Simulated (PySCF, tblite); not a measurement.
# C5H9B2NS2: geometry, infrared bands and NMR shifts

Wanted: the infrared bands and NMR shifts of C5H9B2NS2 (`C=CCBNB1SC=CS1`), by calculation.

Computed with tblite 0.8.0 and PySCF 2.14.0, with density-fitted response routines of our own, on a single molecule in the gas phase. Atoms are numbered from 0 throughout.

**1. The starting structure**

19 atoms, charge 0, multiplicity 1; geometry from: force field or distance geometry start.

Bonds of the start (Å): C0–C1 1.32, C1–C2 1.49, C2–B3 1.58, B3–N4 1.49, N4–B5 1.48, B5–S6 1.89, S6–C7 1.78, C7–C8 1.29, C8–S9 1.78, S9–B5 1.89, C0–H10 1.08, C0–H11 1.11, C1–H12 1.08, C2–H13 1.12, C2–H14 1.12, B3–H15 1.20, N4–H16 1.03, C7–H17 1.11, C8–H18 1.11.

**2. Optimising the geometry with GFN2-xTB**

The job: settings as JSON, then the geometry in Å.

```
{"job": {"kind": "relax", "xc": "GFN2-xTB", "basis": "xTB"}, "charge": 0, "multiplicity": 1}
C     -4.199500     0.136800    -0.204400
C     -3.106900    -0.471700    -0.631600
C     -1.805500     0.253900    -0.572500
B     -0.760500    -0.484800     0.348500
N      0.532700    -0.911800    -0.255500
B      1.737400    -0.139200     0.113900
S      2.547200     1.216100    -0.927700
C      4.100000     1.404800    -0.073200
C      4.214800     0.831000     1.071600
S      2.798700    -0.069800     1.675400
H     -4.129300     1.149200     0.152200
H     -5.177400    -0.379000    -0.223600
H     -3.132400    -1.491100    -0.980800
H     -1.367200     0.362400    -1.592900
H     -1.927800     1.279300    -0.136100
H     -1.065300    -0.611800     1.502700
H      0.670300    -1.916800    -0.417300
H      4.921100     1.984800    -0.540300
H      5.139700     0.897200     1.684100
```

Started as:

```
$ OMP_NUM_THREADS=1 python probes_run.py task.json out
```

The driver reads the jobs from task.json and runs them one after another.

The log of the run:

```text
step      E/eV     max force
  0    -738.73928    3.250
  1    -738.90092    2.578
  2    -739.04345    1.129
  3    -739.26960    1.630
  4    -739.37653    1.232
  5    -739.43637    0.740
  6    -739.45683    0.484
  7    -739.47599    0.402
  8    -739.49541    0.267
  9    -739.50142    0.222
 10    -739.51307    0.268
 11    -739.52042    0.252
 12    -739.52803    0.293
 13    -739.53561    0.308
 14    -739.54587    0.331
 15    -739.55938    0.350
 16    -739.57932    0.508
 17    -739.60972    0.664
 18    -739.65589    0.726
 19    -739.71772    0.779
 20    -739.78628    0.663
 21    -739.81838    1.240
 22    -739.80523    1.216
 23    -739.88314    0.478
 24    -739.90362    0.397
 25    -739.94965    0.494
 26    -739.97439    0.506
 27    -740.01269    0.508
 28    -740.03991    0.546
 29    -740.06797    0.495
 30    -740.09936    0.607
 31    -740.13414    0.637
 32    -740.17430    0.382
 33    -740.19529    0.396
 34    -740.21959    0.440
 35    -740.24188    0.445
 36    -740.26836    0.366
 37    -740.29832    0.447
 38    -740.33362    0.427
 39    -740.36638    0.536
 40    -740.39377    0.421
 41    -740.42039    0.331
 42    -740.44130    0.300
 43    -740.45741    0.342
 44    -740.48043    0.389
 45    -740.50692    0.353
 46    -740.53121    0.395
 47    -740.54504    0.278
 48    -740.56091    0.367
 49    -740.57902    0.377
 50    -740.61305    0.354
 51    -740.62905    0.319
 52    -740.65304    0.371
 53    -740.66786    0.386
 54    -740.67781    0.257
 55    -740.68301    0.167
 56    -740.68646    0.166
 57    -740.68982    0.160
 58    -740.69406    0.195
 59    -740.69775    0.128
 60    -740.70189    0.170
 61    -740.70549    0.137
 62    -740.70897    0.158
 63    -740.71203    0.166
 64    -740.71481    0.128
 65    -740.71756    0.115
 66    -740.72078    0.138
 67    -740.72498    0.160
 68    -740.73055    0.194
 69    -740.73763    0.202
 70    -740.74574    0.212
 71    -740.75312    0.177
 72    -740.75828    0.153
 73    -740.76244    0.148
 74    -740.76636    0.139
 75    -740.77045    0.161
 76    -740.77406    0.126
 77    -740.77648    0.103
 78    -740.77781    0.086
 79    -740.77879    0.082
 80    -740.77971    0.070
 81    -740.78053    0.066
 82    -740.78108    0.054
 83    -740.78158    0.056
 84    -740.78203    0.052
 85    -740.78250    0.051
 86    -740.78291    0.044
 87    -740.78325    0.040
 88    -740.78351    0.038
 89    -740.78373    0.030
 90    -740.78389    0.025
 91    -740.78400    0.020
 92    -740.78408    0.023
 93    -740.78416    0.022
 94    -740.78426    0.026
 95    -740.78439    0.026
 96    -740.78452    0.031
 97    -740.78464    0.028
 98    -740.78479    0.031
 99    -740.78500    0.041
100    -740.78526    0.039
101    -740.78553    0.035
102    -740.78578    0.033
103    -740.78603    0.045
104    -740.78637    0.058
105    -740.78685    0.062
106    -740.78747    0.065
107    -740.78817    0.062
108    -740.78886    0.058
109    -740.78952    0.059
110    -740.79019    0.047
111    -740.79076    0.045
112    -740.79106    0.040
113    -740.79101    0.118
114    -740.79126    0.023
115    -740.79133    0.027
116    -740.79148    0.035
117    -740.79157    0.027
118    -740.79164    0.019
119    -740.79169    0.019
120    -740.79177    0.028
121    -740.79186    0.026
122    -740.79197    0.021
123    -740.79205    0.022
124    -740.79214    0.021
125    -740.79223    0.022
126    -740.79234    0.025
127    -740.79246    0.025
128    -740.79254    0.016
129    -740.79259    0.017
130    -740.79263    0.017
131    -740.79267    0.017
132    -740.79274    0.019
133    -740.79280    0.018
134    -740.79285    0.019
135    -740.79290    0.018
136    -740.79295    0.021
137    -740.79302    0.027
138    -740.79314    0.028
139    -740.79324    0.022
140    -740.79331    0.017
141    -740.79336    0.015
142    -740.79343    0.022
143    -740.79356    0.032
144    -740.79375    0.043
145    -740.79396    0.040
146    -740.79414    0.029
147    -740.79425    0.023
148    -740.79430    0.042
149    -740.79438    0.018
150    -740.79443    0.010
151    -740.79448    0.011
152    -740.79452    0.013
153    -740.79456    0.015
154    -740.79458    0.013
155    -740.79460    0.008
```

The steps of the relaxation: (not every step is listed)

```
step  energy from step 0 (eV)  largest force (eV/Å)
   0                   0.0000                3.2498
   1                  -0.1616                2.5782
   2                  -0.3042                1.1285
   3                  -0.5303                1.6301
   4                  -0.6372                1.2317
   5                  -0.6971                0.7402
   6                  -0.7175                0.4845
   7                  -0.7367                0.4019
   8                  -0.7561                0.2670
  22                  -1.0660                1.2160
  36                  -1.5291                0.3657
  50                  -1.8738                0.3536
  64                  -1.9755                0.1280
  78                  -2.0385                0.0859
  92                  -2.0448                0.0233
 106                  -2.0482                0.0652
 120                  -2.0525                0.0281
 134                  -2.0536                0.0193
 148                  -2.0550                0.0422
 150                  -2.0552                0.0100
 151                  -2.0552                0.0115
 152                  -2.0552                0.0129
 153                  -2.0553                0.0145
 154                  -2.0553                0.0127
 155                  -2.0553                0.0081
```

Close pairs (by a distance rule), those that changed most:

```
  bond  before (Å)  after (Å)  change (Å)
 B5–S6       1.891      1.804      -0.087
 B5–S9       1.889      1.813      -0.076
 B3–N4       1.490      1.415      -0.075
 N4–B5       1.478      1.418      -0.060
 C7–C8       1.286      1.334      +0.048
 C8–S9       1.784      1.743      -0.041
 S6–C7       1.782      1.745      -0.037
C8–H18       1.111      1.075      -0.037
```

The next job starts from the end point, and lists it.

**3. Harmonic vibrations with GFN2-xTB**

The job: settings as JSON, then the geometry in Å.

```
{"job": {"kind": "ir", "xc": "GFN2-xTB", "basis": "xTB"}, "charge": 0, "multiplicity": 1}
C     -3.781233     0.664903    -0.512922
C     -2.808694    -0.164763    -0.842032
C     -1.372105     0.011345    -0.471184
B     -0.804066    -1.112419     0.491692
N      0.552277    -1.104887     0.894847
B      1.628833    -0.230453     0.597523
S      1.539112     1.250431    -0.429350
C      3.226653     1.656888    -0.246800
C      4.004378     0.867530     0.495318
S      3.293181    -0.532956     1.249740
H     -3.592212     1.560791     0.056294
H     -4.805934     0.488599    -0.793647
H     -3.031185    -1.057405    -1.413015
H     -0.775728     0.025799    -1.390121
H     -1.234995     0.996506    -0.015809
H     -1.477808    -1.981493     0.898977
H      0.813221    -1.868520     1.505231
H      3.564072     2.542411    -0.753947
H      5.052427     1.027270     0.671743
```

The log of the run:

```text
mode    cm-1     km/mol
  1      30.1      0.16
  2      47.8      0.11
  3      84.0      0.10
  4      96.1      0.07
  5     125.8      0.98
  6     190.0      0.71
  7     223.0      2.65
  8     239.4      0.18
  9     368.5      1.00
 10     389.4      0.00
 11     404.9      1.02
 12     427.0     23.75
 13     489.3      5.93
 14     544.0      4.73
 15     570.6      3.96
 16     587.8      2.21
 17     630.0      2.27
 18     719.0     17.39
 19     750.7      0.13
 20     760.2     41.77
 21     802.3      0.01
 22     807.1      0.40
 23     835.8     41.07
 24     850.9    144.88
 25     885.4     21.75
 26     925.1     17.32
 27     971.0     13.23
 28    1023.0      8.78
 29    1026.7     15.90
 30    1066.5     10.53
 31    1087.5      0.61
 32    1176.0     18.32
 33    1194.7      4.80
 34    1203.8     67.24
 35    1240.3     73.18
 36    1284.5     75.98
 37    1303.1     51.80
 38    1349.8    727.48
 39    1416.5      4.65
 40    1449.2     37.49
 41    1567.4     17.04
 42    1718.9     33.26
 43    2618.7    169.23
 44    2926.1     38.19
 45    2960.0     45.48
 46    3049.2     48.65
 47    3094.1     27.51
 48    3118.9     76.74
 49    3121.2      0.07
 50    3132.1      4.91
 51    3416.1      2.12
```

The strongest bands and the atoms that carry them (share of the mass-weighted mode):

```
cm⁻¹  km/mol                                  atoms
 851   144.9             H15 26 %, B3 23 %, C2 15 %
1204    67.2           H18 20 %, H17 18 %, H14 16 %
1240    73.2  H16 26 %, B5 25 %, H14 12 %, H13 11 %
1284    76.0            H16 29 %, H12 24 %, B3 23 %
1303    51.8                     H12 44 %, H14 11 %
1350   727.5    N4 47 %, H16 19 %, B3 16 %, B5 11 %
2619   169.2                               H15 92 %
3119    76.7                     H11 65 %, H10 24 %
```

**4. Shielding tensors: PBE0/pcSseg-1**

Same as in step 3 but for these lines:

```diff
@@ -1,2 +1,2 @@
-{"job": {"kind": "ir", "xc": "GFN2-xTB", "basis": "xTB"}, "charge": 0, "multiplicity": 1}
+{"job": {"kind": "nmr", "xc": "PBE0", "basis": "pcSseg-1"}, "charge": 0, "multiplicity": 1}
 C     -3.781233     0.664903    -0.512922
```

Method: GIAO PBE0/pcSseg-1 NMR shielding, non-relativistic, gas phase.

The log of the run:

```text
coarse grid: 17496 points
cycle   1  E = -1096.0525799729  dE =  1.506e+00  |g| = 4.607e-01  |ddm| = 4.158e+00
cycle   2  E = -1096.0516419146  dE =  9.381e-04  |g| = 4.889e-01  |ddm| = 8.048e-01
cycle   3  E = -1096.1080152413  dE = -5.637e-02  |g| = 6.991e-02  |ddm| = 4.066e-01
cycle   4  E = -1096.1088873107  dE = -8.721e-04  |g| = 3.393e-02  |ddm| = 7.904e-02
cycle   5  E = -1096.1091434437  dE = -2.561e-04  |g| = 6.713e-03  |ddm| = 2.955e-02
cycle   6  E = -1096.1091540455  dE = -1.060e-05  |g| = 2.925e-03  |ddm| = 1.086e-02
cycle   7  E = -1096.1091563176  dE = -2.272e-06  |g| = 8.016e-04  |ddm| = 3.781e-03
final grid: 161288 points
cycle   8  E = -1096.1688968824  dE = -4.240e-05  |g| = 1.138e-02  |ddm| = 3.785e-02
cycle   9  E = -1096.1688746854  dE =  2.220e-05  |g| = 1.482e-02  |ddm| = 2.328e-02
cycle  10  E = -1096.1689287857  dE = -5.410e-05  |g| = 1.424e-03  |ddm| = 1.364e-02
cycle  11  E = -1096.1689292790  dE = -4.934e-07  |g| = 2.421e-04  |ddm| = 1.291e-03
cycle  12  E = -1096.1689292899  dE = -1.090e-08  |g| = 1.180e-04  |ddm| = 3.081e-04
cycle  13  E = -1096.1689292935  dE = -3.554e-09  |g| = 3.435e-05  |ddm| = 1.420e-04
cycle  14  E = -1096.1689292938  dE = -2.935e-10  |g| = 9.356e-06  |ddm| = 3.625e-05
converged SCF energy = -1096.1689292938

GIAO shielding tensors (ppm)
atom      isotropic    diamagn.    paramagn.     s11        s22        s33       span
  0 C       67.591     252.384    -184.793    -42.377     90.349    154.803    197.180
  1 C       39.356     253.501    -214.145    -84.509     42.849    159.728    244.237
  2 C      153.082     256.160    -103.077    143.289    151.013    164.946     21.657
  3 B       49.874     194.571    -144.696      1.070     39.590    108.964    107.894
  4 N      114.643     322.231    -207.588    -20.683    126.236    238.377    259.060
  5 B       53.732     191.814    -138.081     31.682     37.612     91.903     60.221
  6 S      392.416    1060.372    -667.955    298.483    389.902    488.864    190.381
  7 C       54.217     260.810    -206.592    -38.981     72.914    128.720    167.701
  8 C       56.952     260.599    -203.647    -38.485     74.187    135.154    173.639
  9 S      388.787    1058.662    -669.875    285.220    421.051    460.089    174.869
 10 H       26.405      31.760      -5.356     23.202     25.555     30.458      7.256
 11 H       26.468      26.431       0.037     23.589     25.461     30.355      6.766
 12 H       25.199      29.263      -4.064     23.561     24.059     27.976      4.416
 13 H       29.513      34.950      -5.437     23.733     30.525     34.281     10.548
 14 H       29.651      36.309      -6.658     24.096     30.762     34.094      9.998
 15 H       26.226      30.829      -4.603     24.763     25.483     28.431      3.667
 16 H       24.818      29.789      -4.971     18.257     27.645     28.551     10.294
 17 H       25.106      29.934      -4.828     20.954     26.093     28.270      7.316
 18 H       25.144      28.313      -3.169     21.087     25.801     28.544      7.457
```

Run time: 87 s. Hardware: 1 thread of Arm Neoverse N1, shared host; peak memory 1 GiB.

Shifts follow as δ = σ(reference) − σ, with reference shieldings (ppm) from runs at the same level and on the same kind of geometry: ¹H TMS 31.72, ¹³C TMS 186.9, ¹⁵N NH3 267.7, ¹¹B BF3·OEt2 100.1, ³³S CS2 504. The references are single molecules in the gas phase, so shifts against H2O, NH3, PH3, H3PO4 or CFCl3 are not on the usual liquid scales and can be off by tens of ppm. Atoms listed in one row are averaged.

```
   atoms                                   environment  σ (ppm)  δ (ppm)  δ scaled to CDCl3
      C1                                     alkene CH     39.4    147.6              142.1
  C7, C8                                     alkene CH     55.6    131.3              121.9
      C0                          terminal =CH2 carbon     67.6    119.3              114.6
      C2                   allylic sp3 CH2 bonded to B    153.1     33.8               31.1
     H16          hydrogen on a nitrogen bonded to 2 B    24.82     6.90                  –
H17, H18                      hydrogen on an alkene CH    25.12     6.59               6.32
     H12                      hydrogen on an alkene CH    25.20     6.52               6.25
     H15            hydrogen on a boron bonded to C, N    26.23     5.49                  –
     H10            hydrogen on a terminal =CH2 carbon    26.40     5.31               5.11
     H11            hydrogen on a terminal =CH2 carbon    26.47     5.25               5.05
H13, H14    hydrogen on an allylic sp3 CH2 bonded to B    29.58     2.14               2.12
      B3                       boron bonded to C, N, H     49.9     50.2                  –
      B5  boron bonded to N, 2 S, in a 5-membered ring     53.7     46.3                  –
      N4                     nitrogen bonded to 2 B, H    114.6    153.1                  –
  S6, S9   sulfur bonded to C, B, in a 5-membered ring      391      113                  –
```

The scaled column applies a straight-line fit of computed shieldings to shifts measured in CDCl3, with any fitted terms for Cl, Br or S neighbours (root-mean-square error 0.16 ppm for H, 1.9 ppm for C).

The run also stored atomic charges by several schemes (e):

```
 atoms  Mulliken    IAO  Hirshfeld  ESP fit
    C0     -0.17  -0.34      -0.12    -0.53
    C1     -0.20  -0.11      -0.04    -0.10
    C2     -0.47  -0.42      -0.15    -0.12
    B3      0.35   0.18       0.17     0.48
    N4     -0.51  -0.43      -0.22    -0.76
    B5      0.46  -0.03       0.10     0.38
S6, S9     -0.10   0.17       0.02    -0.12
C7, C8     -0.21  -0.29      -0.08    -0.22
```

Mayer bond orders: C0–C1 2.00, C1–C2 1.05, C2–B3 0.97, B3–N4 1.21, N4–B5 1.17, B5–S6 1.09, S6–C7 1.12, C7–C8 1.76, C8–S9 1.12, S9–B5 1.05.

Ring of atoms B5, S6, C7, C8, S9: NICS(0) -8.8, NICS(1) -7.1, NICS(1)zz -12.7 ppm (means of both faces).

**5. Results**

| quantity | value |
| --- | --- |
| strongest single infrared mode (GFN2-xTB) | 1350 cm⁻¹, 727 km/mol |
| zero-point energy (GFN2-xTB) | 86.2 kcal/mol |
| ¹³C shifts against TMS (PBE0/pcSseg-1, means over atoms taken as alike) | 147.6, 131.3, 119.3, 33.8 ppm |
| ¹H shifts against TMS (PBE0/pcSseg-1, means over atoms taken as alike) | 6.90, 6.59, 6.52, 5.49, 5.31, 5.25, 2.14 ppm |
| ¹¹B shifts against BF3·OEt2 (PBE0/pcSseg-1) | 50.2, 46.3 ppm |
| ¹⁵N shifts against NH3 (PBE0/pcSseg-1) | 153.1 ppm |
| ³³S shifts against CS2 (PBE0/pcSseg-1, means over atoms taken as alike) | 113 ppm |

In words: Over 155 steps the energy fell by 2.055 eV; of the close pairs, B5–S6 changed most, 1.891 to 1.804 Å. No mode is imaginary among the 51: a minimum at this level. The strongest single mode, at 1350 cm⁻¹, moves mainly N4, H16 and B3. Unscaled tight-binding wavenumbers are off by several per cent, some by more. Its intensities can rank the bands wrongly. At PBE0/pcSseg-1: Shielding is most anisotropic at N4 (span 259 ppm, paramagnetic term -208 ppm).
